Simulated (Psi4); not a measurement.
**SnNH3O (SMILES [NH2][Sn][OH]), step by step**

We compute a series of 10 runs (PBE-D4/def2-SVP, PBE0-D4/def2-TZVP, PBE-D4/def2-TZVPP, r2SCAN-D4/def2-TZVPP, B3LYP-D4/def2-TZVPP, PBE0-D4/def2-TZVPP, wB97M-V/def2-TZVPP, CCSD(T)/def2-TZVPP, and more) of SnNH3O. 

The calculation is run with Psi4 1.11.

## 1. The structure to begin with

SnNH3O: 6 atoms, total charge 0, spin state singlet. SMILES: `[NH2][Sn][OH]`. Geometry: a GFN2-xTB, rattled relaxation, a rough one for these elements and not checked as a minimum. This is one conformer, not always the lowest. The run starts from this shape.

Bond lengths: N1–Sn2 2.027 Å, Sn2–O3 1.934 Å, N1–H4 1.025 Å, N1–H5 1.015 Å, O3–H6 0.994 Å. Angles: N1–Sn2–O3 98.3°, Sn2–N1–H4 128.8°, Sn2–N1–H5 126.3°, Sn2–O3–H6 127.2°, H4–N1–H5 104.8°.

## 2. A structure relaxation at PBE-D4/def2-SVP (density fitting, core potential) (run 1)

File input.in:

```
memory 3300 mb

molecule geom {
  N     -0.730138    -0.013260    -0.831703
  Sn     0.721185    -1.258744    -0.160392
  O      1.337407    -0.190683     1.329041
  H     -1.385032    -0.150251    -1.608390
  H     -1.003983     0.870193    -0.414794
  H      0.991635     0.696252     1.615891
  units angstrom
  symmetry c1
}

set basis def2-SVP
set scf_type df
set geom_maxiter 60
set max_force_g_convergence 0.0005

opt("pbe-d4")
```

The run is started by

```
$ psi4 -i input.in -o input.out -n 2
```

input.out:

```text
Psi4 1.11 release

gradient() will perform analytic gradient computation.

   => Loading Basis Set <=

    Name: DEF2-SVP
    Role: ORBITAL
    Keyword: BASIS

    !!!  WARNING: ECP capability is in beta. Please check occupations closely.  !!!

   => PBE-D4(BJ,EEQ)ATM: Empirical Dispersion <=

        a1 =       0.385750
        a2 =       4.806885
       alp =      16.000000
        s6 =       1.000000
        s8 =       0.959481
        s9 =       1.000000
        ga =       3.000000
        gc =       2.000000
        wf =       6.000000

         ---------------------------------------------------------
                                   SCF
                              RKS Reference
                        2 Threads,   3147 MiB Core
         ---------------------------------------------------------

  ==> Geometry <==

    Molecular point group: c1
    Full point group: C1

    Geometry (in Angstrom), charge = 0, multiplicity = 1:

       Center              X                  Y                   Z               Mass
    ------------   -----------------  -----------------  -----------------  -----------------
         N           -1.359412016206     0.985503270814    -0.766112528313    14.003074004430
         SN           0.091910983794    -0.259980729186    -0.094801528313   119.902201630000
         O            0.708132983794     0.808080270814     1.394631471687    15.994914619570
         H           -2.014306016206     0.848512270814    -1.542799528313     1.007825032230
         H           -1.633257016206     1.868956270814    -0.349203528313     1.007825032230
         H            0.362360983794     1.695015270814     1.681481471687     1.007825032230

  Running in c1 symmetry.

  Rotational constants: A =      0.34360  B =      0.21660  C =      0.13285 [cm^-1]
  Rotational constants: A =  10300.72722  B =   6493.50308  C =   3982.89028 [MHz]
  Nuclear repulsion =  126.846998365033372

  Charge       = 0
  Multiplicity = 1
  Electrons    = 40
  Nalpha       = 20
  Nbeta        = 20

  ==> Algorithm <==

  SCF Algorithm Type is DF.
  DIIS enabled.
  MOM disabled.
  Fractional occupation disabled.
  Guess Type is SAD.
  Energy threshold   = 1.00e-08
  Density threshold  = 1.00e-08
  Integral threshold = 1.00e-12

  ==> Primary Basis <==

  Basis Set: DEF2-SVP
    Blend: DEF2-SVP
    Number of shells: 31
    Number of basis functions: 69
    Number of Cartesian functions: 73
    Spherical Harmonics?: true
    Max angular momentum: 2

  Core potential: DEF2-SVP
    Number of shells: 4
    Number of ECP primitives: 18
    Number of ECP core electrons: 28
    Max angular momentum: 3

  ==> DFT Potential <==

   => LibXC <=

    Version 7.1.2

   => Composite Functional: PBE-D4BJEEQATM <=

    PBE GGA Exchange-Correlation Functional

    Deriv               =              1
    GGA                 =           TRUE
    Meta                =          FALSE

    Exchange Hybrid     =          FALSE
    MP2 Hybrid          =          FALSE

   => Exchange Functionals <=

    1.0000     XC_GGA_X_PBE

   => Correlation Functionals <=

    1.0000     XC_GGA_C_PBE

   => LibXC Density Thresholds  <==

    XC_GGA_C_PBE:  1.00E-12
    XC_GGA_X_PBE:  1.00E-15

   => Molecular Quadrature <=

    Radial Scheme          =       TREUTLER
    Pruning Scheme         =           NONE
    Nuclear Scheme         =       TREUTLER

    Blocking Scheme        =         OCTREE
    BS radius alpha        =              1
    Pruning alpha          =              1
    Radial Points          =             75
    Spherical Points       =            302
    Total Points           =         130308
    Total Blocks           =           1028
    Max Points             =            256
    Max Functions          =             69
    Weights Tolerance      =       1.00E-15

   => Loading Basis Set <=

    Name: (DEF2-SVP AUX)
    Role: JKFIT
    Keyword: DF_BASIS_SCF

  ==> Integral Setup <==

  DFHelper Memory: AOs need 0.018 GiB; user supplied 2.093 GiB.
  SCF_SUBTYPE=INCORE selected. In-core MEM_DF algorithm will be used.
  Using in-core AOs.

  ==> MemDFJK: Density-Fitted J/K Matrices <==

    J tasked:                   Yes
    K tasked:                    No
    wK tasked:                   No
    Memory [MiB]:              2143
    Algorithm:                 Core
    Schwarz Cutoff:           1E-12
    Mask sparsity (%):       0.3781
    Fitting Condition:        1E-10

   => Auxiliary Basis Set <=

  Basis Set: (DEF2-SVP AUX)
    Blend: DEF2-UNIVERSAL-JKFIT
    Number of shells: 114
    Number of basis functions: 426
    Number of Cartesian functions: 555
    Spherical Harmonics?: true
    Max angular momentum: 5

  Cached 100.0% of DFT collocation blocks in 0.212 [GiB].

  Minimum eigenvalue in the overlap matrix is 2.7948614557E-02.
  Reciprocal condition number of the overlap matrix is 6.1826032381E-03.
    Using symmetric orthogonalization.

  ==> Pre-Iterations <==

  SCF Guess: Superposition of Atomic Densities via on-the-fly atomic UHF (no occupation information).

   -------------------------
    Irrep   Nso     Nmo
   -------------------------
     A         69      69
   -------------------------
    Total      69      69
   -------------------------

  ==> Iterations <==

                           Total Energy        Delta E     RMS |[F,P]|

[... 2 lines left out ...]
   @DF-RKS iter   2:  -340.85188020583092    4.37046e+00   3.70505e-02 ADIIS/DIIS
[... 3 lines left out ...]
   @DF-RKS iter   6:  -345.85867605408481   -1.55821e-02   3.75323e-04 ADIIS/DIIS
[... 3 lines left out ...]
   @DF-RKS iter  10:  -345.85903273605101   -7.02315e-08   6.97214e-07 DIIS
[... 3 lines left out ...]
  Energy and wave function converged.
[... 39 lines left out ...]
    One-Electron Energy =                -809.8007718760756006
[... 3 lines left out ...]
    VV10 Nonlocal Energy =                  0.0000000000000000
[... 17 lines left out ...]
 Dipole Z            :         -6.9333743            6.6104677           -0.3229066
[... 137 lines left out ...]
	   Step    Total Energy     Delta E     Max Force     RMS Force      Max Disp      RMS Disp   ~
[... 144 lines left out ...]
                           Total Energy        Delta E     RMS |[F,P]|
[... 4 lines left out ...]
   @DF-RKS iter   3:  -345.86342024175570   -1.76590e-03   2.07844e-04 ADIIS/DIIS
[... 3 lines left out ...]
   @DF-RKS iter   7:  -345.86351644602041   -1.56071e-08   6.82274e-07 DIIS
[... 3 lines left out ...]
  Energy and wave function converged.
[... 17 lines left out ...]
    One-Electron Energy =                -802.1066899534285994
[... 3 lines left out ...]
    VV10 Nonlocal Energy =                  0.0000000000000000
[... 17 lines left out ...]
 Dipole Z            :         -7.7690768            7.3049056           -0.4641712
[... 100 lines left out ...]
	   Step    Total Energy     Delta E     Max Force     RMS Force      Max Disp      RMS Disp
[... 113 lines left out ...]
   @DF-RKS iter   0:  -345.86765429296156   -3.45868e+02   4.81031e-04
[... 3 lines left out ...]
   @DF-RKS iter   4:  -345.86427969491859   -3.40104e-05   6.56690e-06 DIIS
[... 3 lines left out ...]
   @DF-RKS iter   8:  -345.86427981945184   -6.84963e-11   2.76806e-08 DIIS
[... 14 lines left out ...]
  @DF-RKS Final Energy:  -345.86427981945474
[... 6 lines left out ...]
    DFT Exchange-Correlation Energy =     -34.5167186808785544
[... 17 lines left out ...]
 Dipole X            :          8.9476838           -9.6397033           -0.6920196
[... 95 lines left out ...]
	                                 ==> Convergence Check <==
[... 81 lines left out ...]
    Weights Tolerance      =       1.00E-15
[... 40 lines left out ...]
   @DF-RKS iter   2:  -345.86399015193837    6.06789e-04   6.01125e-04 ADIIS/DIIS
[... 3 lines left out ...]
   @DF-RKS iter   6:  -345.86481163825886   -1.22388e-06   2.34270e-06 DIIS
[... 3 lines left out ...]
   @DF-RKS iter  10:  -345.86481165586605   -2.27374e-13   1.35893e-09 DIIS
[... 17 lines left out ...]
    Nuclear Repulsion Energy =            123.8798867655595188
[... 3 lines left out ...]
    Empirical Dispersion Energy =          -0.0037963504461749
[... 17 lines left out ...]
 Dipole Y            :        -23.3052271           23.6304735            0.3252463
[... 96 lines left out ...]
	Measures of convergence in internal coordinates in au.
[... 110 lines left out ...]
                           Total Energy        Delta E     RMS |[F,P]|
[... 4 lines left out ...]
   @DF-RKS iter   3:  -345.86485085565249   -2.38129e-05   8.41883e-06 DIIS
[... 3 lines left out ...]
   @DF-RKS iter   7:  -345.86485103703279   -7.58291e-11   2.45403e-08 DIIS
[... 14 lines left out ...]
  @DF-RKS Final Energy:  -345.86485103703484
[... 6 lines left out ...]
    DFT Exchange-Correlation Energy =     -34.5175345394057658
[... 17 lines left out ...]
 Dipole X            :          8.9763261           -9.6897106           -0.7133845
[... 95 lines left out ...]
	                                 ==> Convergence Check <==
[... 81 lines left out ...]
    Weights Tolerance      =       1.00E-15
[... 23 lines left out ...]
   @DF-RKS iter   2:  -345.86485955882978    4.89720e-06   5.75314e-05 DIIS
[... 3 lines left out ...]
   @DF-RKS iter   6:  -345.86486707247417   -1.43933e-08   2.51492e-07 DIIS
[... 31 lines left out ...]
    Final Occupation by Irrep:
[... 5 lines left out ...]
  @DF-RKS Final Energy:  -345.86486707266744

   => Energetics <=

    Nuclear Repulsion Energy =            123.7968541939829805
    One-Electron Energy =                -803.6571283958896856
    Two-Electron Energy =                 368.5158666380319801
    DFT Exchange-Correlation Energy =     -34.5166622860446779
    Empirical Dispersion Energy =          -0.0037972227480507
    VV10 Nonlocal Energy =                  0.0000000000000000
    Total Energy =                       -345.8648670726674368

Computation Completed

Properties will be evaluated at   0.000000,   0.000000,   0.000000 [a0]

Properties computed using the SCF density matrix

 Multipole Moments:

 ------------------------------------------------------------------------------------
     Multipole            Electronic (a.u.)      Nuclear  (a.u.)        Total (a.u.)
 ------------------------------------------------------------------------------------

 L = 1.  Multiply by 2.5417464519 to convert [e a0] to [Debye]
 Dipole X            :          8.9785815           -9.6964594           -0.7178780
 Dipole Y            :        -23.4072390           23.7202194            0.3129805
 Dipole Z            :         -8.0267448            7.4797338           -0.5470110
 Magnitude           :                                                    0.9552625

 ------------------------------------------------------------------------------------

	total time  =         23 seconds =       0.38 minutes

         ------------------------------------------------------------
                                   SCF GRAD
         ------------------------------------------------------------

  ==> Geometry <==

    Molecular point group: c1
    Full point group: C1

    Geometry (in Angstrom), charge = 0, multiplicity = 1:

       Center              X                  Y                   Z               Mass
    ------------   -----------------  -----------------  -----------------  -----------------
         N           -1.383990948087     1.034068788047    -0.723813562745    14.003074004430
         SN           0.091259086091    -0.272115087194    -0.107650980099   119.902201630000
         O            0.739875392945     0.852006261237     1.457447494167    15.994914619570
         H           -1.997535488300     0.861785242032    -1.526266415780     1.007825032230
         H           -1.614309448919     1.934583680630    -0.290447537590     1.007825032230
         H            0.241933192455     1.687830951567     1.550255176224     1.007825032230

  Nuclear repulsion =  123.796854193982981

   => Molecular Quadrature <=

    Radial Scheme          =       TREUTLER
    Pruning Scheme         =           NONE
    Nuclear Scheme         =       TREUTLER

    Blocking Scheme        =         OCTREE
    BS radius alpha        =              1
    Pruning alpha          =              1
    Radial Points          =             75
    Spherical Points       =            302
    Total Points           =         130361
    Total Blocks           =           1022
    Max Points             =            256
    Max Functions          =             68
    Weights Tolerance      =       1.00E-15

  -Total Gradient:
     Atom            X                  Y                   Z
    ------   -----------------  -----------------  -----------------
       1       -0.000130617094     0.000048491062    -0.000091406416
       2        0.000011510570     0.000091754147     0.000077949706
       3        0.000078141897    -0.000115139850    -0.000000218680
       4       -0.000052539845     0.000138420401     0.000043835816
       5        0.000076119618    -0.000093337887     0.000005836463
       6       -0.000144280377     0.000142772982    -0.000049950977

	total time  =          9 seconds =       0.15 minutes

    			-----------------------------------------

    			 OPTKING 3.0: for geometry optimizations

    			        with contributions from

    			-----------------------------------------

	                            ===> Fragment 1 <==

	 Z (Atomic Numbers)          Masses                          Geom
	       7.000000            14.003074         -2.61536385  1.95410680 -1.36780940
	      50.000000            119.902202         0.17245468 -0.51422299 -0.20343087
	       8.000000            15.994915          1.39816186  1.61005849  2.75417661
	       1.000000             1.007825         -3.77479500  1.62853809 -2.88422552
	       1.000000             1.007825         -3.05060274  3.65583332 -0.54886630
	       1.000000             1.007825          0.45718747  3.18953824  2.92955771

	 - Coordinate -           - BOHR/RAD -       - ANG/DEG -
	 R(1,2)           =         3.901328           2.064494
	 R(1,4)           =         1.936438           1.024719
	 R(1,5)           =         1.938033           1.025563
[... 9 lines of this table left out ...]
	 D(3,2,1,5)       =         0.000902           0.051665

	        --- Internal Coordinate Step in ANG or DEG, aJ/ANG or AJ/DEG ---
	-------------------------------------------------------------------------------
	           Coordinate      Previous         Force          Change          New
	           ----------      --------        ------          ------        ------
	               R(1,2)       2.06449       -0.00009       -0.00006       2.06444
	               R(1,4)       1.02472        0.00031        0.00006       1.02478
	               R(1,5)       1.02556        0.00113        0.00016       1.02573
[... 9 lines of this table left out ...]
	           D(3,2,1,5)       0.05166       -0.00000       -0.03719       0.01448
	-------------------------------------------------------------------------------

	                                 ==> Convergence Check <==

	Measures of convergence in internal coordinates in au.

	Criteria marked as inactive (o), active & met (*), and active & unmet ( ).

	----------------------------------------------------------------------------------------------
	   Step    Total Energy     Delta E     Max Force     RMS Force      Max Disp      RMS Disp
	----------------------------------------------------------------------------------------------
	  Convergence Criteria              o    5.00e-04 *             o             o             o
	----------------------------------------------------------------------------------------------
	     6    -345.86486707   -1.60e-05 o    1.89e-04 *    1.12e-04 o    2.01e-03 o    7.83e-04 o  ~
	----------------------------------------------------------------------------------------------

Next Geometry in Ang
	Fragment 1 (Ang)

	    N  -1.3842497631   1.0343466522  -0.7243543081
	   Sn   0.0908249788  -0.2717334195  -0.1077450534
	    O   0.7402840142   0.8516104972   1.4576589007
	    H  -1.9975960079   0.8609613595  -1.5268000467
	    H  -1.6159224714   1.9350190899  -0.2916499294
	    H   0.2438910355   1.6879556571   1.5524146112

    Final optimized geometry and variables:
    Molecular point group: c1
    Full point group: C1

    Geometry (in Angstrom), charge = 0, multiplicity = 1:

    N           -1.383990948087     1.034068788047    -0.723813562745
    SN           0.091259086091    -0.272115087194    -0.107650980099
    O            0.739875392945     0.852006261237     1.457447494167
    H           -1.997535488300     0.861785242032    -1.526266415780
    H           -1.614309448919     1.934583680630    -0.290447537590
    H            0.241933192455     1.687830951567     1.550255176224

    Psi4 run time: 0:02:39.00

[set-up sections that repeat, and orbital energies of the middle runs, are left out above]
```

The script printed:

```text
Optimizer: Optimization complete!
```

Wall time 2.7 min (2 threads of Intel Xeon at 2.50GHz (Skylake/Cascade Lake), shared host); peak memory 0.53 GiB.

The path in brief:

```csv
step,energy from the first frame kept (eV),largest force (eV/Å)
0,0.0000,2.6352
1,-0.1220,0.3624
2,-0.1428,0.2839
3,-0.1573,0.1587
4,-0.1583,0.0814
5,-0.1588,0.0107
```

After the run. Bond lengths: N1–Sn2 2.064 Å, Sn2–O3 2.033 Å, N1–H4 1.025 Å, N1–H5 1.026 Å, O3–H6 0.977 Å. Angles: N1–Sn2–O3 96.2°, Sn2–N1–H4 123.7°, Sn2–N1–H5 126.2°, Sn2–O3–H6 112.5°, H4–N1–H5 110.1°.

(Part 1 of 3 ends here.)
